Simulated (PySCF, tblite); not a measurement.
# C7H11F: geometry, infrared bands and NMR shifts

Aim: predict the infrared bands and NMR shifts of C7H11F (`C[C@]1(CF)[C@@H]2CC[C@@H]21`).

Computed with tblite 0.8.0 and PySCF 2.14.0, with density-fitted response routines of our own, on a single molecule in the gas phase. Atoms count from 0, in the outputs and in this text.

### Step 1. The starting structure

19 atoms, charge 0, multiplicity 1; geometry from: force field or distance geometry start.

Bonds of the start (Å): C0–C1 1.51, C1–C2 1.50, C2–F3 1.38, C1–C4 1.48, C4–C5 1.51, C5–C6 1.51, C6–C7 1.50, C7–C1 1.52, C7–C4 1.49, C0–H8 1.11, C0–H9 1.13, C0–H10 1.09, C2–H11 1.11, C2–H12 1.13, C4–H13 1.09, C5–H14 1.12, C5–H15 1.09, C6–H16 1.12, C6–H17 1.09, C7–H18 1.10.

### Step 2. Geometry optimisation with GFN2-xTB

Job settings and geometry (Å):

```
{"job": {"kind": "relax", "xc": "GFN2-xTB", "basis": "xTB"}, "charge": 0, "multiplicity": 1}
C     -1.121200    -1.219100    -0.216700
C     -0.554800     0.002400     0.473400
C     -1.149400     0.391100     1.796100
F     -0.580000     1.514400     2.359700
C      0.032500     0.984100    -0.463000
C      0.734300     0.399000    -1.660800
C      1.736700    -0.254000    -0.735600
C      0.946000     0.238400     0.446000
H     -1.962500    -1.656200     0.358600
H     -1.617200    -0.819300    -1.152000
H     -0.387300    -1.986100    -0.443200
H     -2.255200     0.455800     1.722800
H     -0.961700    -0.458000     2.512600
H     -0.135900     2.060000    -0.390000
H      1.240200     1.196200    -2.266300
H      0.123300    -0.320900    -2.205600
H      1.699000    -1.375600    -0.728400
H      2.749500     0.141800    -0.717000
H      1.454000     0.715200     1.302000
```

On the command line:

```bash
$ OMP_NUM_THREADS=1 python probes_run.py task.json out
```

The driver reads the jobs from task.json and runs them one after another.

Log:

```text
step      E/eV     max force
  0    -687.44878    2.747
  1    -687.72784    1.145
  2    -687.82670    0.715
  3    -687.93401    0.516
  4    -687.96261    0.409
  5    -687.98580    0.261
  6    -687.99907    0.251
  7    -688.01256    0.300
  8    -688.02518    0.333
  9    -688.03847    0.334
 10    -688.04975    0.328
 11    -688.05863    0.193
 12    -688.06527    0.164
 13    -688.07076    0.165
 14    -688.07622    0.202
 15    -688.08257    0.192
 16    -688.09003    0.251
 17    -688.09784    0.234
 18    -688.10476    0.170
 19    -688.11025    0.197
 20    -688.11463    0.183
 21    -688.11837    0.143
 22    -688.12146    0.106
 23    -688.12384    0.087
 24    -688.12567    0.080
 25    -688.12696    0.077
 26    -688.12772    0.060
 27    -688.12817    0.049
 28    -688.12855    0.043
 29    -688.12898    0.046
 30    -688.12942    0.046
 31    -688.12983    0.050
 32    -688.13021    0.054
 33    -688.13058    0.045
 34    -688.13090    0.040
 35    -688.13112    0.030
 36    -688.13129    0.028
 37    -688.13146    0.032
 38    -688.13168    0.041
 39    -688.13192    0.044
 40    -688.13213    0.034
 41    -688.13233    0.035
 42    -688.13254    0.039
 43    -688.13275    0.036
 44    -688.13294    0.033
 45    -688.13315    0.040
 46    -688.13343    0.053
 47    -688.13380    0.062
 48    -688.13422    0.058
 49    -688.13463    0.041
 50    -688.13508    0.050
 51    -688.13574    0.063
 52    -688.13694    0.078
 53    -688.13857    0.111
 54    -688.13957    0.107
 55    -688.13209    0.455
 56    -688.14206    0.098
 57    -688.14322    0.093
 58    -688.13872    0.504
 59    -688.14671    0.048
 60    -688.14776    0.047
 61    -688.14879    0.137
 62    -688.14932    0.086
 63    -688.15024    0.051
 64    -688.15178    0.058
 65    -688.15372    0.106
 66    -688.15481    0.087
 67    -688.15719    0.060
 68    -688.15801    0.084
 69    -688.15793    0.104
 70    -688.15894    0.065
 71    -688.15923    0.042
 72    -688.15961    0.028
 73    -688.15989    0.025
 74    -688.16008    0.024
 75    -688.16021    0.022
 76    -688.16033    0.025
 77    -688.16045    0.024
 78    -688.16057    0.027
 79    -688.16070    0.027
 80    -688.16085    0.032
 81    -688.16103    0.031
 82    -688.16121    0.038
 83    -688.16136    0.030
 84    -688.16150    0.026
 85    -688.16162    0.025
 86    -688.16170    0.023
 87    -688.16175    0.014
 88    -688.16179    0.014
 89    -688.16183    0.014
 90    -688.16188    0.017
 91    -688.16193    0.017
 92    -688.16198    0.018
 93    -688.16203    0.014
 94    -688.16207    0.014
 95    -688.16212    0.016
 96    -688.16217    0.013
 97    -688.16219    0.012
 98    -688.16220    0.006
```

Relaxation path: (not every step is listed)

```
step  energy from step 0 (eV)  largest force (eV/Å)
   0                   0.0000                2.7472
   1                  -0.2791                1.1445
   2                  -0.3779                0.7149
   3                  -0.4852                0.5159
   4                  -0.5138                0.4092
   5                  -0.5370                0.2613
   6                  -0.5503                0.2511
   7                  -0.5638                0.2996
   8                  -0.5764                0.3329
  16                  -0.6412                0.2509
  24                  -0.6769                0.0804
  32                  -0.6814                0.0542
  40                  -0.6833                0.0341
  48                  -0.6854                0.0576
  56                  -0.6933                0.0980
  64                  -0.7030                0.0581
  72                  -0.7108                0.0281
  80                  -0.7121                0.0316
  88                  -0.7130                0.0136
  93                  -0.7132                0.0142
  94                  -0.7133                0.0139
  95                  -0.7133                0.0161
  96                  -0.7134                0.0130
  97                  -0.7134                0.0124
  98                  -0.7134                0.0057
```

Distances of close pairs at the start and the end, largest changes first:

```
  bond  before (Å)  after (Å)  change (Å)
 C0–H9       1.132      1.089      -0.042
C5–H14       1.122      1.088      -0.034
C6–H16       1.122      1.090      -0.033
 C5–C6       1.512      1.543      +0.031
C2–H12       1.127      1.097      -0.030
C7–H18       1.104      1.078      -0.026
 C4–C7       1.489      1.515      +0.026
 C1–C4       1.478      1.503      +0.025
```

The final coordinates are the input of the step that follows.

### Step 3. Infrared spectrum with GFN2-xTB

Job settings and geometry (Å):

```
{"job": {"kind": "ir", "xc": "GFN2-xTB", "basis": "xTB"}, "charge": 0, "multiplicity": 1}
C     -1.102648    -1.293629    -0.118568
C     -0.481353    -0.032810     0.439113
C     -1.261821     0.452995     1.649988
F     -0.724520     1.592258     2.195309
C      0.114926     1.058765    -0.405027
C      0.817190     0.497279    -1.634206
C      1.716833    -0.353837    -0.713524
C      0.998512     0.223984     0.498626
H     -1.108599    -2.073459     0.641939
H     -2.132243    -1.101160    -0.417481
H     -0.561815    -1.664978    -0.981067
H     -2.295744     0.696104     1.376780
H     -1.261680    -0.303173     2.444338
H     -0.193109     2.086363    -0.299456
H      1.374199     1.258063    -2.176394
H      0.184999    -0.041657    -2.339190
H      1.658204    -1.435549    -0.830814
H      2.761599    -0.055023    -0.757075
H      1.487266     0.498717     1.419250
```

Log:

```text
mode    cm-1     km/mol
  1      76.0      3.74
  2     111.1      0.99
  3     181.1      3.65
  4     222.6      0.95
  5     294.4      0.46
  6     299.6      1.15
  7     385.9      1.53
  8     396.4      0.01
  9     552.7      9.49
 10     704.7      1.38
 11     752.7      1.04
 12     822.7      5.45
 13     854.0      2.00
 14     893.4      1.18
 15     950.9      0.89
 16     962.6     15.60
 17     991.1      0.81
 18    1001.2      6.16
 19    1031.3      1.14
 20    1043.6     18.36
 21    1058.5     51.19
 22    1078.3      1.50
 23    1085.9      1.63
 24    1119.8      0.35
 25    1120.7      2.24
 26    1174.4      0.06
 27    1189.3      8.14
 28    1226.9      6.79
 29    1235.1      4.57
 30    1242.0      2.12
 31    1256.5      0.67
 32    1262.2      0.48
 33    1331.2     10.25
 34    1411.8      4.49
 35    1442.6      0.12
 36    1460.0      0.56
 37    1468.6      0.70
 38    1492.5      0.55
 39    1501.6      2.77
 40    1503.1      2.42
 41    2916.2     37.18
 42    2930.1     43.80
 43    2979.1     19.39
 44    2990.7     69.34
 45    3011.0     34.27
 46    3016.0     31.70
 47    3020.3     25.89
 48    3025.9     74.99
 49    3082.9     11.65
 50    3087.1     39.98
 51    3095.4     42.61
```

The strongest bands and the atoms that carry them (share of the mass-weighted mode):

```
cm⁻¹  km/mol               atoms
1058    51.2    C2 39 %, F3 25 %
2916    37.2  H12 46 %, H11 45 %
2930    43.8  H11 49 %, H12 47 %
2991    69.3  H15 48 %, H16 43 %
3011    34.3    H8 47 %, H9 44 %
3026    75.0  H17 52 %, H14 37 %
3087    40.0  H13 48 %, H18 44 %
3095    42.6  H18 48 %, H13 43 %
```

### Step 4. Shielding tensors: PBE0/pcSseg-1

The job, as its differences from that of step 3:

```diff
@@ -1,2 +1,2 @@
-{"job": {"kind": "ir", "xc": "GFN2-xTB", "basis": "xTB"}, "charge": 0, "multiplicity": 1}
+{"job": {"kind": "nmr", "xc": "PBE0", "basis": "pcSseg-1"}, "charge": 0, "multiplicity": 1}
 C     -1.102648    -1.293629    -0.118568
```

Level: GIAO PBE0/pcSseg-1 NMR shielding, non-relativistic, gas phase.

Log:

```text
coarse grid: 15512 points
cycle   1  E = -372.5609383344  dE =  1.190e+00  |g| = 5.348e-01  |ddm| = 3.887e+00
cycle   2  E = -372.5317375324  dE =  2.920e-02  |g| = 7.006e-01  |ddm| = 1.035e+00
cycle   3  E = -372.6208829637  dE = -8.915e-02  |g| = 5.884e-02  |ddm| = 6.169e-01
cycle   4  E = -372.6213845067  dE = -5.015e-04  |g| = 2.918e-02  |ddm| = 6.182e-02
cycle   5  E = -372.6215694809  dE = -1.850e-04  |g| = 6.662e-03  |ddm| = 3.286e-02
cycle   6  E = -372.6215781687  dE = -8.688e-06  |g| = 2.044e-03  |ddm| = 9.840e-03
final grid: 149152 points
cycle   7  E = -372.6782780160  dE = -7.162e-05  |g| = 1.080e-02  |ddm| = 5.355e-02
cycle   8  E = -372.6782595031  dE =  1.851e-05  |g| = 1.424e-02  |ddm| = 2.698e-02
cycle   9  E = -372.6783073280  dE = -4.782e-05  |g| = 1.048e-03  |ddm| = 1.551e-02
cycle  10  E = -372.6783075100  dE = -1.820e-07  |g| = 3.210e-04  |ddm| = 1.235e-03
cycle  11  E = -372.6783075251  dE = -1.511e-08  |g| = 8.820e-05  |ddm| = 2.967e-04
cycle  12  E = -372.6783075265  dE = -1.383e-09  |g| = 2.912e-05  |ddm| = 1.035e-04
cycle  13  E = -372.6783075266  dE = -1.924e-10  |g| = 3.719e-06  |ddm| = 2.784e-05
converged SCF energy = -372.6783075266

GIAO shielding tensors (ppm)
atom      isotropic    diamagn.    paramagn.     s11        s22        s33       span
  0 C      178.323     245.014     -66.690    162.478    180.437    192.055     29.577
  1 C      161.073     255.043     -93.970    138.395    141.202    203.621     65.226
  2 C       99.052     237.403    -138.350     61.963     83.884    151.310     89.346
  3 F      436.158     475.067     -38.910    404.207    434.225    470.042     65.835
  4 C      162.358     250.113     -87.755    138.555    149.904    198.617     60.062
  5 C      166.219     249.038     -82.818    157.014    163.383    178.262     21.248
  6 C      166.251     249.046     -82.795    156.992    163.481    178.280     21.288
  7 C      162.344     250.081     -87.737    138.327    150.212    198.492     60.165
  8 H       30.894      29.581       1.313     26.208     27.879     38.595     12.388
  9 H       30.890      29.572       1.317     26.203     27.870     38.596     12.393
 10 H       30.300      30.407      -0.107     24.517     29.996     36.388     11.871
 11 H       26.883      28.395      -1.512     22.013     27.753     30.884      8.871
 12 H       26.888      28.396      -1.507     21.989     27.802     30.875      8.886
 13 H       30.030      33.338      -3.307     23.420     28.656     38.016     14.596
 14 H       29.553      29.856      -0.304     25.785     26.394     36.479     10.693
 15 H       30.249      30.407      -0.158     25.456     28.192     37.100     11.644
 16 H       30.248      30.412      -0.164     25.450     28.197     37.096     11.646
 17 H       29.555      29.861      -0.306     25.789     26.396     36.479     10.690
 18 H       30.012      33.330      -3.318     23.388     28.658     37.990     14.602
```

It took 33 s on 1 thread of Arm Neoverse V2, shared host; peak memory 0.85 GiB.

Shifts follow as δ = σ(reference) − σ, with reference shieldings (ppm) from runs at the same level and on the same kind of geometry: ¹H TMS 31.72, ¹³C TMS 186.9, ¹⁹F CFCl3 170.9. The references are single molecules in the gas phase, so shifts against H2O, NH3, PH3, H3PO4 or CFCl3 are not on the usual liquid scales and can be off by tens of ppm. Atoms listed in one row are averaged.

```
      atoms                               environment  σ (ppm)  δ (ppm)  δ scaled to CDCl3
         C2                       sp3 CH2 bonded to F     99.1     87.9               83.8
         C1                three-membered-ring carbon    161.1     25.9               23.3
     C4, C7                three-membered-ring carbon    162.4     24.6               22.1
     C5, C6                         sp3 CH2 in a ring    166.2     20.7               18.3
         C0                             methyl carbon    178.3      8.6                6.5
   H11, H12        hydrogen on an sp3 CH2 bonded to F    26.89     4.83               4.66
   H14, H17          hydrogen on an sp3 CH2 in a ring    29.55     2.16               2.14
   H13, H18  hydrogen on a three-membered-ring carbon    30.02     1.70               1.70
   H15, H16          hydrogen on an sp3 CH2 in a ring    30.25     1.47               1.49
H8, H9, H10               hydrogen on a methyl carbon    30.69     1.02               1.07
         F3                 fluorine on an sp3 carbon    436.2   -265.2                  –
```

The scaled column applies a straight-line fit of computed shieldings to shifts measured in CDCl3, and one for carbons that bear F (root-mean-square error 0.16 ppm for H, 1.9 ppm for C).

The run also stored atomic charges by several schemes (e):

```
 atoms  Mulliken    IAO  Hirshfeld  ESP fit
    C0     -0.14  -0.42      -0.12    -0.64
    C1     -0.55   0.00       0.00     0.20
    C2      0.31   0.05       0.03    -0.04
    F3     -0.34  -0.33      -0.11    -0.23
C4, C7     -0.12  -0.15      -0.05    -0.10
C5, C6     -0.13  -0.26      -0.07    -0.17
```

Mayer bond orders: C0–C1 1.04, C1–C2 1.02, C2–F3 0.89, C1–C4 0.91, C4–C5 1.02, C5–C6 1.03, C6–C7 1.02, C7–C1 0.91, C7–C4 0.86.

Ring of atoms C1, C4, C7: NICS(0) -43.3, NICS(1) -7.6, NICS(1)zz -22.0 ppm (means of both faces; NICS(1) differs between them: -9.6 and -5.5).

The two faces differ (NICS(1)zz -28.2 and -15.8 ppm).

In rings of three or four atoms NICS is ruled by the nearby σ bonds, so it says little on aromaticity.

Ring of atoms C4, C5, C6, C7: NICS(0) -6.7, NICS(1) -2.5, NICS(1)zz -0.4 ppm (means of both faces; NICS(1) differs between them: -5.2 and 0.3).


### Step 5. Results

```
                                                               quantity                             value
                              strongest single infrared mode (GFN2-xTB)              3026 cm⁻¹, 75 km/mol
                                           zero-point energy (GFN2-xTB)                    102.0 kcal/mol
¹³C shifts against TMS (PBE0/pcSseg-1, means over atoms taken as alike)   87.9, 25.9, 24.6, 20.7, 8.6 ppm
 ¹H shifts against TMS (PBE0/pcSseg-1, means over atoms taken as alike)  4.83, 2.16, 1.70, 1.47, 1.02 ppm
                               ¹⁹F shifts against CFCl3 (PBE0/pcSseg-1)                        -265.2 ppm
```

In words: Relaxing lowered the energy by 0.713 eV in 98 steps; the close pair that moved most is C0–H9, from 1.132 to 1.089 Å. No mode is imaginary among the 51: a minimum at this level. The strongest single mode, at 3026 cm⁻¹, moves mainly H17 and H14. Unscaled tight-binding wavenumbers are off by several per cent, some by more. Its intensities can rank the bands wrongly. C2 (sp3 CH2 bonded to F) lies farthest downfield among carbon, at 87.9 ppm; deshielded by the electronegative neighbour. The most deshielded hydrogen is H11, H12 (mean) (hydrogen on an sp3 CH2 bonded to F), at 4.83 ppm: its carbon carries F, an electronegative neighbour. At PBE0/pcSseg-1: Shielding is most anisotropic at C2 (span 89 ppm, paramagnetic term -138 ppm).
